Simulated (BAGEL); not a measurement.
# CHClGeNO (SMILES O=C=[N][GeH][Cl]): ROHF/def2-SVP (density fitting with cc-pvqz-jkfit)

Aim: the energy change on altering one bond length of CHClGeNO at ROHF/def2-SVP (density fitting with cc-pvqz-jkfit), from 2 runs. 

The results are computed with BAGEL 1.2.2.

7 further runs of the same task are left out: 5 that didn't finish, 2 set aside as unsound or not needed.

## 1. The molecule

The species is CHClGeNO (6 atoms), meant as a doublet with charge 0. As SMILES, `O=C=[N][GeH][Cl]`. The coordinates come from a PBE0-D4/def2-TZVP relaxation. This is one conformer, not always the lowest.

Bond lengths: O1–C2 1.162 Å, C2–N3 1.206 Å, N3–Ge4 1.830 Å, Ge4–Cl5 2.157 Å, Ge4–H6 1.549 Å. Angles: O1–C2–N3 176.3°, C2–N3–Ge4 138.6°, N3–Ge4–Cl5 107.6°, N3–Ge4–H6 105.4°, Cl5–Ge4–H6 108.2°.

## 2. A single-point energy at ROHF/def2-SVP (density fitting with cc-pvqz-jkfit)

The input, calc.json:

```json
{ "bagel" : [

{
  "title" : "molecule",
  "basis" : "svp",
  "df_basis" : "cc-pvqz-jkfit",
  "angstrom" : true,
  "geometry" : [
    { "atom" : "O", "xyz" : [    0.024100,   -1.617100,   -2.245100 ] },
    { "atom" : "C", "xyz" : [   -0.242900,   -1.020000,   -1.284700 ] },
    { "atom" : "N", "xyz" : [   -0.575200,   -0.454300,   -0.273000 ] },
    { "atom" : "Ge", "xyz" : [   -0.153300,    1.067300,    0.651100 ] },
    { "atom" : "Cl", "xyz" : [    1.946900,    0.976200,    1.132800 ] },
    { "atom" : "H", "xyz" : [   -0.957700,    0.983900,    1.972700 ] }
  ]
},
{
  "title" : "rohf",
  "charge" : 0,
  "nopen" : 1
},
{
  "title" : "print",
  "file" : "orbitals.molden",
  "orbitals" : true
}

]}
```

The run is started by

```bash
$ BAGEL_NUM_THREADS=1 BAGEL calc.json > calc.out
```

The program printed:

```text
* using 1 threads per process

  ===============================================================
  ===============================================================

  *** Geometry ***

  { "atom" : "O", "xyz" : [      0.045542,     -3.055876,     -4.242624 ] },
  { "atom" : "C", "xyz" : [     -0.459014,     -1.927521,     -2.427731 ] },
  { "atom" : "N", "xyz" : [     -1.086970,     -0.858503,     -0.515895 ] },
  { "atom" : "Ge", "xyz" : [     -0.289695,      2.016905,      1.230401 ] },
  { "atom" : "Cl", "xyz" : [      3.679108,      1.844751,      2.140682 ] },
  { "atom" : "H", "xyz" : [     -1.809791,      1.859302,      3.727863 ] },

  Number of auxiliary basis functions:      735

  Since a DF basis is specified, we compute 2- and 3-index integrals:
    o Being stored without compression. Storage requirement is 0.055 GB

  Number of basis functions:       97
  Number of electrons      :       71

    * METHOD: MOLECULE                             0.86

  *** Open-shell HF ***

  === Nuclear Repulsion ===
   387.0203447489

      * DIIS with orbital gradients will be used.

  === ROHF iteration (svp) ===
      0      -2701.95815106          0.02753191           0.58
      1      -2702.07390485          0.01905893           0.53
      2      -2702.10745332          0.01309305           0.52
      3      -2702.13428065          0.00122778           0.80
      4      -2702.13500531          0.00069088           0.51
      5      -2702.13531549          0.00024019           0.55
      6      -2702.13540507          0.00009289           0.49
      7      -2702.13543105          0.00003581           0.50
      8      -2702.13543921          0.00001133           0.51
      9      -2702.13544321          0.00000610           0.56
     10      -2702.13544373          0.00000299           0.52
     11      -2702.13544374          0.00000193           0.53
     12      -2702.13544373          0.00000067           0.51
     13      -2702.13544370          0.00000032           0.52
     14      -2702.13544370          0.00000013           0.49
     15      -2702.13544369          0.00000004           0.52
     16      -2702.13544369          0.00000002           0.50
     17      -2702.13544369          0.00000001           0.49
     18      -2702.13544369          0.00000001           0.50
    * SCF iteration converged.

    * S^2 (ROHF) is 0.7500

    * Permanent dipole moment:
           (    0.597565,    -0.850937,    -0.388036) a.u.

    * METHOD: ROHF                                10.73

    * METHOD: PRINT                                0.02

  ===============================================================
```

It took 12 s on 1 thread of Intel Xeon Platinum 8259CL at 2.50GHz (Skylake/Cascade Lake), shared host; peak memory 0.22 GiB.

## 3. The distorted shape at the same level

The input, hf.json:

```json
{ "bagel": [

{
  "title": "molecule",
  "basis": "svp",
  "df_basis": "cc-pvqz-jkfit",
  "angstrom": true,
  "geometry": [
    { "atom": "O", "xyz": [   -1.026013,   -1.571549,   -2.485953 ] },
    { "atom": "C", "xyz": [   -1.293013,   -0.974449,   -1.525553 ] },
    { "atom": "N", "xyz": [   -1.625313,   -0.408749,   -0.513853 ] },
    { "atom": "Ge", "xyz": [   -1.203413,    1.112851,    0.410247 ] },
    { "atom": "Cl", "xyz": [    1.946900,    0.976200,    1.132800 ] },
    { "atom": "H", "xyz": [   -2.007813,    1.029451,    1.731847 ] }
  ]
},
{
  "title": "rohf",
  "nopen": 1
},
{
  "title": "print",
  "file": "orbitals.molden",
  "orbitals": true
}

]}
```

The run is started by

```bash
$ BAGEL_NUM_THREADS=1 BAGEL hf.json > hf.out
```

The program printed:

```text
* using 1 threads per process

  ===============================================================
  ===============================================================

  *** Geometry ***

  { "atom" : "O", "xyz" : [     -1.938884,     -2.969797,     -4.697770 ] },
  { "atom" : "C", "xyz" : [     -2.443440,     -1.841442,     -2.882877 ] },
  { "atom" : "N", "xyz" : [     -3.071396,     -0.772424,     -0.971041 ] },
  { "atom" : "Ge", "xyz" : [     -2.274121,      2.102984,      0.775254 ] },
  { "atom" : "Cl", "xyz" : [      3.679108,      1.844751,      2.140682 ] },
  { "atom" : "H", "xyz" : [     -3.794217,      1.945380,      3.272717 ] },

  Number of auxiliary basis functions:      735

  Since a DF basis is specified, we compute 2- and 3-index integrals:
    o Being stored without compression. Storage requirement is 0.055 GB

  Number of basis functions:       97
  Number of electrons      :       71

    * METHOD: MOLECULE                             0.89

  *** Open-shell HF ***

  === Nuclear Repulsion ===
   333.0167846678

      * DIIS with orbital gradients will be used.

  === ROHF iteration (svp) ===
      0      -2701.79344540          0.02877980           0.50
      1      -2701.94114157          0.02133873           0.49
      2      -2701.99031640          0.01533020           0.49
      3      -2702.03247965          0.00164651           0.48
      4      -2702.03369287          0.00082885           0.50
      5      -2702.03438718          0.00035826           0.49
      6      -2702.03458947          0.00016861           0.49
      7      -2702.03465782          0.00008225           0.49
      8      -2702.03467664          0.00003754           0.51
      9      -2702.03468809          0.00002615           0.49
     10      -2702.03468989          0.00001987           0.52
     11      -2702.03468867          0.00001611           0.54
     12      -2702.03469289          0.00001279           0.49
     13      -2702.03468811          0.00000955           0.48
     14      -2702.03468924          0.00000714           0.50
     15      -2702.03468879          0.00000438           0.50
     16      -2702.03469969          0.00000275           0.47
     17      -2702.03470121          0.00000173           0.47
     18      -2702.03470122          0.00000104           0.47
     19      -2702.03470193          0.00000070           0.49
     20      -2702.03470238          0.00000037           0.50
     21      -2702.03470256          0.00000022           0.50
     22      -2702.03470263          0.00000016           0.53
     23      -2702.03470272          0.00000010           0.48
     24      -2702.03470272          0.00000007           0.48
     25      -2702.03470277          0.00000006           0.48
     26      -2702.03470276          0.00000005           0.47
     27      -2702.03470276          0.00000003           0.51
     28      -2702.03470277          0.00000002           0.54
     29      -2702.03470279          0.00000002           0.53
     30      -2702.03470279          0.00000001           0.55
    * SCF iteration converged.

    * S^2 (ROHF) is 0.7500

    * Permanent dipole moment:
           (    2.676416,    -0.691050,     0.245635) a.u.

    * METHOD: ROHF                                15.94

    * METHOD: PRINT                                0.02

  ===============================================================
```

Run time: 17 s. Hardware: 1 thread of Intel Xeon Platinum 8259CL at 2.50GHz (Skylake/Cascade Lake), shared host; peak memory 0.22 GiB.

## 4. Results

At ROHF/def2-SVP (density fitting with cc-pvqz-jkfit):

| quantity | value |
| --- | --- |
| first shape: total energy | -2702.13544 Eh |
| first shape: dipole moment | 2.82 D |
| first shape: ⟨S²⟩ | 0.750 |
| distorted shape: total energy | -2702.03470 Eh |
| distorted shape: dipole moment | 7.05 D |
| distorted shape: ⟨S²⟩ | 0.750 |
| energy change with the Ge4–Cl5 bond stretched from 2.157 to 3.235 Å | 2.741 eV |

With the Ge4–Cl5 bond stretched from 2.157 to 3.235 Å the energy rises by 2.74 eV (63 kcal/mol). The first shape isn't relaxed at this level, so the change isn't measured from a minimum.
